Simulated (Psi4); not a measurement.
# BF3 (SMILES FB(F)F): M06-L/aug-cc-pVDZ

What is the energy change on altering one bond length of BF3 at M06-L/aug-cc-pVDZ? 

Program for the calculation: Psi4 1.11.

2 further runs of the same task are left out: 2 set aside as unsound or not needed.

**1. The molecule**

BF3 has 4 atoms, charge 0, and is taken as a singlet. SMILES: `FB(F)F`. The shape is that of a GFN2-xTB optimisation.

Bond lengths: B1–F2 1.301 Å, B1–F3 1.301 Å, B1–F4 1.301 Å. Angles: F2–B1–F3 120.0°, F2–B1–F4 120.0°, F3–B1–F4 120.0°.

**2. The energy at M06-L/aug-cc-pVDZ**

run.py reads:

```python
import psi4

psi4.set_memory('1600 MB')
psi4.set_num_threads(1)
psi4.set_output_file('output.dat', False)

molecule = psi4.geometry("""
0 1
B      0.000110     0.000040    -0.000210
F      1.300290    -0.027650     0.013460
F     -0.626240     1.139760    -0.017260
F     -0.674160    -1.112140     0.004010
symmetry c1
""")

psi4.set_options({
    'basis': 'aug-cc-pVDZ',
    'puream': True,
    'e_convergence': 1e-09,
    'd_convergence': 1e-08,
    'scf_type': 'pk',
    'dft_radial_points': 99,
    'dft_spherical_points': 590,
})

e_tot, wfn = psi4.energy('M06-L', return_wfn=True)
psi4.oeprop(wfn, 'QUADRUPOLE', 'MULLIKEN_CHARGES', 'WIBERG_LOWDIN_INDICES')
print('E =', round(e_tot, 9))
```

The run is started by

```sh
$ python run.py
```

output.dat:

```text
[...]
  Running in c1 symmetry.
[...]
  Nuclear repulsion =  112.011173961466355
[...]
  Multiplicity = 1
[...]
  Nalpha       = 16
  Nbeta        = 16
[...]
    Number of basis functions: 92
[...]
   @RKS iter   1:  -324.42768878985385   -3.91293e-01   6.97064e-03 DIIS/ADIIS
[...]
   @RKS iter   9:  -324.54952592130661   -6.25278e-13   1.92788e-09 DIIS
[...]
    Orbital Energies [Eh]
    ---------------------
    Doubly Occupied:
       1A    -24.555847     2A    -24.555803     3A    -24.555786
       4A     -6.817880     5A     -1.268006     6A     -1.231745
       7A     -1.231686     8A     -0.576140     9A     -0.538326
      10A     -0.538295    11A     -0.494836    12A     -0.427545
      13A     -0.427533    14A     -0.420896    15A     -0.420855
      16A     -0.386186
[...]
  @RKS Final Energy:  -324.54952592130661
   => Energetics <=
    Nuclear Repulsion Energy =            112.0111739614663549
    One-Electron Energy =                -673.3727838705460726
    Two-Electron Energy =                 272.3654139427870859
    DFT Exchange-Correlation Energy =     -35.5533299550140143
    Empirical Dispersion Energy =           0.0000000000000000
    VV10 Nonlocal Energy =                  0.0000000000000000
    Total Energy =                       -324.5495259213066106
[...]
 Multipole Moments:
 ------------------------------------------------------------------------------------
     Multipole            Electronic (a.u.)      Nuclear  (a.u.)        Total (a.u.)
 ------------------------------------------------------------------------------------
 L = 1.  Multiply by 2.5417464519 to convert [e a0] to [Debye]
 Dipole X            :          0.0004333           -0.0000500            0.0003832
 Dipole Y            :          0.0001111           -0.0000171            0.0000940
 Dipole Z            :         -0.0005922            0.0000955           -0.0004967
 Magnitude           :                                                    0.0006343
 L = 2.  Multiply by 1.3450342976 to convert [e a0^2] to [Debye ang]
 Quadrupole XX       :        -97.6029692           81.5516969          -16.0512723
 Quadrupole XY       :         -0.0016140            0.0014136           -0.0002003
[...]
  Mulliken Charges: (a.u.)
   Center  Symbol    Alpha    Beta     Spin     Total
       1     B     1.93318  1.93318  0.00000  1.13364
       2     F     4.68890  4.68890  0.00000 -0.37780
       3     F     4.68896  4.68896  0.00000 -0.37791
       4     F     4.68896  4.68896  0.00000 -0.37793
   Total alpha = 16.00000, Total beta = 16.00000, Total charge =  0.00000
  Wiberg Bond Indices using Orthogonal Lowdin Orbitals:
[...]
```

Standard output:

```text
E = -324.549525921
```

Run time: 14 s. Hardware: 1 thread of AMD EPYC 9R45 (Zen 5), shared host; peak memory 0.84 GiB.

**3. The distorted shape at the same level**

job.in reads:

```
memory 1.6 GB

molecule {
  0 1
  B
  F 1 1.300547
  F 1 1.4957 2 120.01615
  F 1 1.300616 2 120.00244 3 -179.95713
  symmetry c1
}

set globals {
  basis                aug-cc-pVDZ
  reference            rks
  puream               true
  e_convergence        1e-09
  d_convergence        1e-08
  scf_type             pk
  dft_radial_points    99
  dft_spherical_points 590
}

e, wfn = energy("m06-l", return_wfn=True)
oeprop(wfn, "DIPOLE", "LOWDIN_CHARGES", "MAYER_INDICES", title="M06-L")
print_variables()
```

The run is started by

```sh
$ psi4 -n 1 job.in job.out
```

job.out:

```text
[...]
  Running in c1 symmetry.
[...]
  Nuclear repulsion =  106.939097619755202
[...]
  Multiplicity = 1
[...]
  Nalpha       = 16
  Nbeta        = 16
[...]
    Number of basis functions: 92
[...]
   @RKS iter   1:  -324.41742485953739   -5.18158e-01   6.78329e-03 DIIS/ADIIS
[...]
   @RKS iter  11:  -324.53380010796383   -1.87583e-12   1.60580e-09 DIIS
[...]
    Orbital Energies [Eh]
    ---------------------
    Doubly Occupied:
       1A    -24.576226     2A    -24.576170     3A    -24.531221
       4A     -6.848173     5A     -1.275082     6A     -1.248957
       7A     -1.170993     8A     -0.585050     9A     -0.544971
      10A     -0.513126    11A     -0.494246    12A     -0.437018
      13A     -0.428205    14A     -0.423356    15A     -0.386713
      16A     -0.372494
[...]
  @RKS Final Energy:  -324.53380010796383
   => Energetics <=
    Nuclear Repulsion Energy =            106.9390976197552021
    One-Electron Energy =                -663.3253256047687501
    Two-Electron Energy =                 267.3065548415079320
    DFT Exchange-Correlation Energy =     -35.4541269644582471
    Empirical Dispersion Energy =           0.0000000000000000
    VV10 Nonlocal Energy =                  0.0000000000000000
    Total Energy =                       -324.5338001079638275
[...]
 Multipole Moments:
 ------------------------------------------------------------------------------------
     Multipole            Electronic (a.u.)      Nuclear  (a.u.)        Total (a.u.)
 ------------------------------------------------------------------------------------
 L = 1.  Multiply by 2.5417464519 to convert [e a0] to [Debye]
 Dipole X            :          0.0005548           -0.0000958            0.0004589
 Dipole Y            :         -0.3200995            0.0191889           -0.3009105
 Dipole Z            :          0.1854083           -0.0111455            0.1742627
 Magnitude           :                                                    0.3477282
[...]
```

Wall time 15 s (1 thread of AMD EPYC 9R45 (Zen 5), shared host); peak memory 0.82 GiB.

**4. What came out**

At M06-L/aug-cc-pVDZ:

```
                                                         quantity          value
                                        first shape: total energy  -324.54953 Eh
                                       first shape: dipole moment         0.00 D
                                         first shape: HOMO energy      -10.51 eV
                                         first shape: LUMO energy       -0.41 eV
                                       first shape: HOMO–LUMO gap       10.10 eV
                                    distorted shape: total energy  -324.53380 Eh
                                   distorted shape: dipole moment         0.88 D
                                     distorted shape: HOMO energy      -10.14 eV
                                     distorted shape: LUMO energy       -0.62 eV
                                   distorted shape: HOMO–LUMO gap        9.52 eV
energy change with the B1–F3 bond stretched from 1.301 to 1.496 Å       0.428 eV
```

With the B1–F3 bond stretched from 1.301 to 1.496 Å the energy rises by 0.43 eV (9.9 kcal/mol). The first shape isn't relaxed at this level, so the change isn't measured from a minimum. Mulliken charges (first shape) run from -0.38 on F4 to +1.13 on B1; in a basis this large or diffuse they mean little.
